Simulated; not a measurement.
# C2H6Cl2Sn: molecular dynamics

The plan is to follow the molecule's vibrations and see whether its bonds hold. The start is relaxed first. Runs: 40 steps of 2.5 fs at constant energy, with velocities drawn for 1000 K; 150 steps of 0.5 fs under a Langevin thermostat at 700 K. SMILES of the start: [CH3][Sn]([CH3])([Cl])[Cl].

Method: RKS PBE-D4/def2-SVP.

### Step 1. The structure to begin with

Bond lengths: Sn1–C2 2.150 Å, C2–H3 1.110 Å, C2–H4 1.110 Å, C2–H5 1.110 Å, Sn1–C6 2.150 Å, C6–H7 1.110 Å, C6–H8 1.110 Å, C6–H9 1.110 Å, Sn1–Cl10 2.408 Å, Sn1–Cl11 2.408 Å. Angles (14 of 18 angles, heavy atoms first): C2–Sn1–C6 109.5°, C2–Sn1–Cl10 109.5°, C2–Sn1–Cl11 109.5°, C6–Sn1–Cl10 109.5°, C6–Sn1–Cl11 109.5°, Cl10–Sn1–Cl11 109.5°, Sn1–C2–H3 109.5°, Sn1–C2–H4 109.5°, Sn1–C2–H5 109.5°, Sn1–C6–H7 109.5°, Sn1–C6–H8 109.5°, Sn1–C6–H9 109.5°, H3–C2–H4 109.4°, H3–C2–H5 109.4°.

Coordinates:

```xyz
11

Sn    0.0000    0.0000    0.0000
C     0.0000    0.0000    2.1500
H    -0.9996   -0.3092    2.5205
H     0.7676   -0.7111    2.5205
H     0.2320    1.0203    2.5205
C     2.0274    0.0000   -0.7160
H     2.3751   -1.0463   -0.8441
H     2.0760    0.5276   -1.6913
H     2.6794    0.5187    0.0175
Cl   -1.1351    1.9666   -0.8025
Cl   -1.1351   -1.9666   -0.8025
```

### Step 2. Relaxing the start

Contents of input.yaml:

```yaml
crystal:
  periodic: [false, false, false]
  atoms:
    - { symbol: Sn, position_ang: [0.0, 0.0, 0.0] }
    - { symbol: C, position_ang: [0.0, 0.0, 2.15] }
    - { symbol: H, position_ang: [-0.9996, -0.3092, 2.5205] }
    - { symbol: H, position_ang: [0.7676, -0.7111, 2.5205] }
    - { symbol: H, position_ang: [0.232, 1.0203, 2.5205] }
    - { symbol: C, position_ang: [2.0274, 0.0, -0.716] }
    - { symbol: H, position_ang: [2.3751, -1.0463, -0.8441] }
    - { symbol: H, position_ang: [2.076, 0.5276, -1.6913] }
    - { symbol: H, position_ang: [2.6794, 0.5187, 0.0175] }
    - { symbol: Cl, position_ang: [-1.1351, 1.9666, -0.8025] }
    - { symbol: Cl, position_ang: [-1.1351, -1.9666, -0.8025] }
basis:
  gaussian: { orbitals: def2-SVP }
hamiltonian:
  xc: pbe
  dispersion: d4
relax:
  f_tol: 0.02
  max_steps: 40
output:
  orbitals: {}
```

On the command line:

```bash
$ dft run input.yaml --threads 2 --pin off --max-ram 3072MiB --backend cpu --events-out ev --progress --plain --runs-dir out
```

Output (excerpt; [...] marks lines left out):

```text
Warning: RAYON_NUM_THREADS=2 ignored (pool sized by the plan → 2); use --threads N
[...]
Functional definition: PBE
[...]
1345 factors; their error is unknown
[...]
mean field -33028.25646461 eV, -1213.7660377183 hartree, gradient 4.4e-5 eV, S^2 0.000000; 0 other end points of the search recorded, 0 dependent functions left out
[...]
reference -33028.25650570 eV, -1213.7660392281 hartree; 37, 37 occupied and 83, 83 virtual orbitals, 1345 factors
relax step   1: F+E_penalty+E_count = -33028.53860166 eV  Δ(F+E_penalty+E_count) = +0.000e0 eV  max|allowed force component| = 4.193e-1 eV/Å  Δτ_max = 0.0000 Å  (27 SCF iters, accepted)
[...]
relax step   5: F+E_penalty+E_count = -33028.60769644 eV  Δ(F+E_penalty+E_count) = -2.511e-3 eV  max|allowed force component| = 2.963e-2 eV/Å  Δτ_max = 0.0524 Å  (28 SCF iters, accepted)
[...]
relax step   6: F+E_penalty+E_count = -33028.60792426 eV  Δ(F+E_penalty+E_count) = -2.278e-4 eV  max|allowed force component| = 1.442e-2 eV/Å  Δτ_max = 0.0154 Å  (28 SCF iters, accepted)
1345 factors; their error is unknown
[...]
mean field -33028.32294073 eV, -1213.7684806705 hartree, gradient 2.1e-5 eV, S^2 0.000000; 1 other end points of the search recorded, 0 dependent functions left out
[...]
reference -33028.32298215 eV, -1213.7684821925 hartree; 37, 37 occupied and 83, 83 virtual orbitals, 1345 factors
Total energy: -33028.60796567 eV, -1213.7789551440 hartree
Atom 0 at     0.136779     0.000161     0.096931 Å, force     0.002287    -0.000318     0.001192 eV/Å
Atom 1 at    -0.089238    -0.003995     2.240183 Å, force     0.013136     0.010821     0.001281 eV/Å
Atom 2 at    -1.130879    -0.289818     2.474610 Å, force    -0.005009    -0.003372     0.004725 eV/Å
Atom 3 at     0.613152    -0.735288     2.683057 Å, force    -0.004390    -0.006460    -0.001778 eV/Å
Atom 4 at     0.122220     1.010966     2.626230 Å, force    -0.005671    -0.000840    -0.003970 eV/Å
Atom 5 at     2.083805     0.003682    -0.829270 Å, force     0.001345    -0.014416     0.003907 eV/Å
Atom 6 at     2.412224    -1.043134    -0.969762 Å, force    -0.004181     0.002631    -0.000806 eV/Å
Atom 7 at     1.993212     0.508461    -1.808479 Å, force     0.003213     0.005516    -0.003560 eV/Å
Atom 8 at     2.800606     0.548049    -0.185869 Å, force    -0.000734     0.006504    -0.001412 eV/Å
Atom 9 at    -1.029571     1.905351    -0.723273 Å, force    -0.000042     0.000742     0.000318 eV/Å
Atom 10 at    -1.024611    -1.904437    -0.731759 Å, force     0.000047    -0.000808     0.000104 eV/Å
Dipole moment:     0.642725     0.000022     0.456948 e Å
```

Wall time 16 s (2 threads of Arm Neoverse V2, shared host); peak memory 0.17 GiB.

Step by step:

| step | energy from step 1 (eV) | largest force component (eV/Å) |
| --- | --- | --- |
| 1 | 0.0000 | 0.4193 |
| 2 | -0.0134 | 0.3291 |
| 3 | -0.0626 | 0.0843 |
| 4 | -0.0666 | 0.0719 |
| 5 | -0.0691 | 0.0296 |
| 6 | -0.0693 | 0.0144 |

Step 1 is the start.

After: Bond lengths: Sn1–C2 2.155 Å, C2–H3 1.105 Å, C2–H4 1.106 Å, C2–H5 1.106 Å, Sn1–C6 2.156 Å, C6–H7 1.106 Å, C6–H8 1.105 Å, C6–H9 1.106 Å, Sn1–Cl10 2.380 Å, Sn1–Cl11 2.380 Å. Angles (14 of 18 angles, heavy atoms first): C2–Sn1–C6 121.5°, C2–Sn1–Cl10 107.0°, C2–Sn1–Cl11 107.1°, C6–Sn1–Cl10 107.1°, C6–Sn1–Cl11 107.0°, Cl10–Sn1–Cl11 106.4°, Sn1–C2–H3 108.1°, Sn1–C2–H4 109.4°, Sn1–C2–H5 109.0°, Sn1–C6–H7 108.7°, Sn1–C6–H8 107.9°, Sn1–C6–H9 109.6°, H3–C2–H4 110.0°, H3–C2–H5 110.1°.

### Step 3. Run 1

40 steps of 2.5 fs at constant energy, with velocities drawn for 1000 K, from the relaxed start.

Contents of input.yaml:

```yaml
crystal:
  periodic: [false, false, false]
  atoms:
    - { symbol: Sn, position_ang: [0.136779, 0.000161, 0.096931] }
    - { symbol: C, position_ang: [-0.089238, -0.003995, 2.240183] }
    - { symbol: H, position_ang: [-1.130879, -0.289818, 2.47461] }
    - { symbol: H, position_ang: [0.613152, -0.735288, 2.683057] }
    - { symbol: H, position_ang: [0.12222, 1.010966, 2.62623] }
    - { symbol: C, position_ang: [2.083805, 0.003682, -0.82927] }
    - { symbol: H, position_ang: [2.412224, -1.043134, -0.969762] }
    - { symbol: H, position_ang: [1.993212, 0.508461, -1.808479] }
    - { symbol: H, position_ang: [2.800606, 0.548049, -0.185869] }
    - { symbol: Cl, position_ang: [-1.029571, 1.905351, -0.723273] }
    - { symbol: Cl, position_ang: [-1.024611, -1.904437, -0.731759] }
basis:
  gaussian: { orbitals: def2-SVP }
hamiltonian:
  xc: pbe
  dispersion: d4
md:
  timestep: 2.5
  n_steps: 40
  ensemble: nve
  temperature: 1000.0
  initial_velocities: maxwell_boltzmann
  seed: 440394
```

On the command line:

```bash
$ dft run input.yaml --threads 2 --pin off --max-ram 3072MiB --backend cpu --events-out ev --progress --plain --runs-dir out
```

Output (excerpt; [...] marks lines left out):

```text
Warning: RAYON_NUM_THREADS=2 ignored (pool sized by the plan → 2); use --threads N
[...]
[... 1 set-up line as earlier in the session ...]
[...]
1345 factors; their error is unknown
[...]
mean field -33028.32294050 eV, -1213.7684806619 hartree, gradient 5.8e-5 eV, S^2 0.000000; 0 other end points of the search recorded, 0 dependent functions left out
[...]
reference -33028.32298191 eV, -1213.7684821839 hartree; 37, 37 occupied and 83, 83 virtual orbitals, 1345 factors
md step     0: t =     0.00 fs  T =  1000.0 K  F+E_penalty+E_count = -33028.60792400 eV  E_kin = 1.163340 eV  conserved = -33027.44458401 eV  (27 SCF iters)
[...]
md step    10: t =    25.00 fs  T =   690.7 K  F+E_penalty+E_count = -33028.21949264 eV  E_kin = 0.803552 eV  conserved = -33027.41594111 eV  (27 SCF iters, 7 dispersion substeps)
[...]
Atom 1 at     0.008445    -0.192406     2.186133 Å, force     2.146560     1.591861    -1.692406 eV/Å
Atom 2 at     0.368661     0.739495     2.616446 Å, force     0.495138     0.360748     0.389896 eV/Å
Atom 3 at    -1.008101    -0.135346     2.174596 Å, force    -3.754427    -0.356824     0.799291 eV/Å
Atom 4 at     0.457877    -1.076159     2.565406 Å, force     0.495581    -1.261991     0.494558 eV/Å
Atom 5 at     2.283877     0.310960    -0.482238 Å, force     0.176193     0.032769    -0.461007 eV/Å
Atom 6 at     2.871893    -0.411594    -1.126306 Å, force    -0.774796     0.580552     0.171243 eV/Å
Atom 7 at     2.225775     1.346501    -0.888821 Å, force     0.299498    -0.295326    -0.359536 eV/Å
Atom 8 at     2.840467     0.405606     0.472140 Å, force    -0.321854    -0.193691     0.229839 eV/Å
Atom 9 at    -1.067874     1.867971    -0.719625 Å, force    -0.120834     0.249052    -0.134398 eV/Å
Atom 10 at    -1.157938    -1.918260    -0.565514 Å, force     0.187357     0.081328    -0.294954 eV/Å
Dipole moment:     0.611730     0.085505     0.282234 e Å
```

Wall time 93 s (2 threads of Arm Neoverse V2, shared host); peak memory 0.17 GiB.

### Step 4. What the atoms did

The trajectory, every 2 steps (energies from step 0):

| time (fs) | T (K) | potential energy change (meV/atom) | total energy change (meV/atom) |
| --- | --- | --- | --- |
| 0.0 | 1000 | 0.0 | 0.00 |
| 5.0 | 723 | 34.1 | 4.87 |
| 10.0 | 583 | 43.9 | -0.13 |
| 15.0 | 672 | 37.0 | 2.38 |
| 20.0 | 660 | 37.0 | 0.97 |
| 25.0 | 691 | 35.3 | 2.60 |
| 30.0 | 598 | 43.5 | 1.03 |
| 35.0 | 357 | 72.0 | 3.98 |
| 40.0 | 513 | 53.8 | 2.34 |
| 45.0 | 585 | 47.4 | 3.57 |
| 50.0 | 421 | 66.5 | 5.26 |
| 55.0 | 273 | 82.7 | 5.87 |
| 60.0 | 334 | 77.3 | 6.92 |
| 65.0 | 339 | 75.6 | 5.70 |
| 70.0 | 474 | 63.2 | 7.60 |
| 75.0 | 373 | 72.7 | 6.48 |
| 80.0 | 266 | 89.8 | 12.16 |
| 85.0 | 403 | 72.0 | 8.85 |
| 90.0 | 596 | 54.7 | 12.04 |
| 95.0 | 449 | 69.5 | 11.18 |
| 100.0 | 568 | 61.3 | 15.60 |

time (fs), T (K) and a bar:
```
      0.0       1000 ##############################
      5.0        723 ##################
      7.5        540 #########
     12.5        568 ###########
     17.5        662 ###############
     22.5        624 #############
     25.0        691 ################
     30.0        598 ############
     35.0        357 #
     40.0        513 ########
     42.5        585 ###########
     47.5        556 ##########
     52.5        336 
     57.5        341 
     60.0        334 
     65.0        339 
     70.0        474 ######
     75.0        373 ##
     77.5        355 #
     82.5        359 #
     87.5        578 ###########
     92.5        545 #########
     95.0        449 #####
    100.0        568 ###########
```

### Step 5. Frames from the trajectory

Extended XYZ, with forces in eV/Å:

```xyz
11
time_fs=12.5 T=568 dE=0.5727
Sn    0.135    0.011    0.056    1.181   -0.475    0.517
C    -0.078   -0.047    2.228   -1.472   -0.192   -0.307
H    -1.258   -0.159    2.235    2.031    0.329    0.639
H     0.374   -1.067    2.341   -0.180    0.446    0.649
H     0.375    0.779    2.897   -0.675   -1.077   -1.006
C     2.228    0.048   -0.711   -1.169   -0.815   -0.290
H     2.761   -0.865   -1.056   -0.443   -0.034    0.301
H     2.050    0.691   -1.550    0.092    0.720   -1.217
H     2.801    0.616   -0.009    0.728    0.513    1.058
Cl   -1.034    1.891   -0.697   -0.197    0.414   -0.351
Cl   -1.075   -1.925   -0.657    0.104    0.171    0.007
11
time_fs=25.0 T=691 dE=0.3884
Sn    0.146    0.015    0.020    0.653   -0.727    0.377
C    -0.107   -0.163    2.147   -0.214    0.215    2.757
H    -1.138    0.139    2.563    0.875   -0.199   -0.980
H     0.038   -1.208    2.600    0.032    0.794   -0.947
H     0.603    0.505    2.762   -0.492   -0.556   -0.907
C     2.287    0.159   -0.625   -0.392    0.650    0.532
H     2.650   -0.847   -0.842    0.096   -0.509   -0.249
H     2.471    0.854   -1.488   -0.274   -0.337    0.504
H     2.811    0.509    0.311   -0.304   -0.015   -0.581
Cl   -1.047    1.892   -0.683   -0.259    0.439   -0.254
Cl   -1.120   -1.940   -0.584    0.278    0.245   -0.253
11
time_fs=37.5 T=399 dE=0.7367
Sn    0.165    0.011   -0.009   -0.553   -0.249    0.641
C    -0.124   -0.247    2.169    1.387   -0.363   -2.038
H    -0.946    0.404    2.316   -1.355    0.684    0.785
H    -0.185   -1.324    2.370   -0.228    0.025    0.207
H     0.834    0.213    2.365    0.649    0.267    1.228
C     2.276    0.244   -0.508    0.552   -0.348    0.123
H     2.484   -0.827   -0.767    0.448    0.445    0.075
H     2.667    0.928   -1.327   -0.722   -0.493    0.683
H     2.749    0.495    0.503   -0.366   -0.233   -1.000
Cl   -1.070    1.912   -0.680   -0.119    0.161   -0.154
Cl   -1.154   -1.945   -0.522    0.306    0.105   -0.551
11
time_fs=50.0 T=421 dE=0.7317
Sn    0.178    0.004   -0.030   -0.793   -0.254    1.154
C    -0.051   -0.249    2.084   -0.515    1.162    0.596
H    -0.815    0.401    2.521   -0.387    0.862   -0.225
H    -0.547   -1.169    2.225   -0.797   -2.091   -0.217
H     0.693   -0.259    2.871    1.380    0.245   -0.018
C     2.250    0.244   -0.396    0.972   -1.093   -1.035
H     2.830   -0.671   -0.765   -0.779    0.811    0.238
H     2.334    1.062   -1.114    0.292    0.320   -0.370
H     2.680    0.545    0.565   -0.030    0.142    0.406
Cl   -1.097    1.937   -0.684    0.321   -0.398   -0.037
Cl   -1.175   -1.943   -0.481    0.336    0.292   -0.490
11
time_fs=62.5 T=347 dE=0.8022
Sn    0.182   -0.007   -0.037   -0.599    0.224    0.830
C    -0.062   -0.252    2.122   -0.628    0.023   -0.854
H    -0.581    0.683    2.505    0.528   -1.002    0.071
H    -0.756   -1.118    1.888    0.301    0.589    1.218
H     0.904   -0.580    2.593   -0.628    0.375   -0.050
C     2.280    0.262   -0.363   -0.994    0.905   -0.596
H     2.917   -0.479   -0.792    0.591   -1.147   -0.346
H     2.296    1.156   -0.986    0.283    0.544   -0.355
H     2.509    0.546    0.656    0.561    0.035    0.717
Cl   -1.112    1.947   -0.690    0.431   -0.528   -0.024
Cl   -1.183   -1.932   -0.463    0.154   -0.019   -0.613
11
time_fs=75.0 T=373 dE=0.8002
Sn    0.177   -0.015   -0.033   -0.834    0.965    0.732
C    -0.108   -0.250    2.094    0.428   -1.036    2.039
H    -0.174    0.685    2.724    0.021   -0.273   -0.664
H    -0.961   -0.979    2.513    1.667    1.228   -1.276
H     0.946   -0.687    2.348   -1.454    0.256    0.047
C     2.315    0.346   -0.391   -0.004    0.211    0.871
H     2.761   -0.561   -0.781    0.332   -0.505   -0.678
H     2.630    1.272   -0.927   -0.464   -0.375   -0.076
H     2.706    0.405    0.660   -0.293    0.153   -0.268
Cl   -1.109    1.935   -0.697    0.359   -0.462   -0.055
Cl   -1.183   -1.921   -0.470    0.242   -0.162   -0.672
11
time_fs=87.5 T=578 dE=0.5434
Sn    0.163   -0.012   -0.019    0.082    0.427    1.095
C    -0.074   -0.233    2.140    0.939   -0.202    0.096
H     0.195    0.772    2.541   -0.295   -0.332    0.287
H    -1.030   -0.663    2.514    0.034    0.468   -0.351
H     0.727   -0.973    2.437   -0.285    0.479   -0.116
C     2.348    0.366   -0.402   -0.438   -1.418   -1.193
H     2.656   -0.533   -1.064   -0.009    0.993    1.103
H     2.498    1.275   -1.033   -0.142   -0.092    0.513
H     2.814    0.383    0.622   -0.153   -0.004   -0.717
Cl   -1.091    1.904   -0.706    0.110   -0.131   -0.107
Cl   -1.174   -1.916   -0.505    0.159   -0.187   -0.610
11
time_fs=100.0 T=568 dE=0.6744
Sn    0.150   -0.004    0.008    1.172   -0.788    0.858
C     0.008   -0.192    2.186    2.147    1.592   -1.692
H     0.369    0.740    2.616    0.495    0.361    0.390
H    -1.008   -0.135    2.175   -3.754   -0.357    0.799
H     0.458   -1.076    2.565    0.496   -1.262    0.495
C     2.284    0.311   -0.482    0.176    0.033   -0.461
H     2.872   -0.412   -1.126   -0.775    0.581    0.171
H     2.226    1.347   -0.889    0.299   -0.295   -0.359
H     2.841    0.406    0.472   -0.322   -0.194    0.230
Cl   -1.068    1.868   -0.720   -0.121    0.249   -0.134
Cl   -1.158   -1.918   -0.566    0.187    0.081   -0.295
```

Reading of run 1. The temperature starts at 1000 K and averages 419 K in the second half, where it ranges from 266 to 596 K. About half is expected from a start at a minimum: kinetic energy passes into potential energy until both shares match. The total energy strays from its start by at most 15.60 meV/atom, 29 % of the mean kinetic energy, which is poor: the step of 2.5 fs is too long for the fastest motion. No bond forms or breaks.

(Part 1 of 2 ends here.)
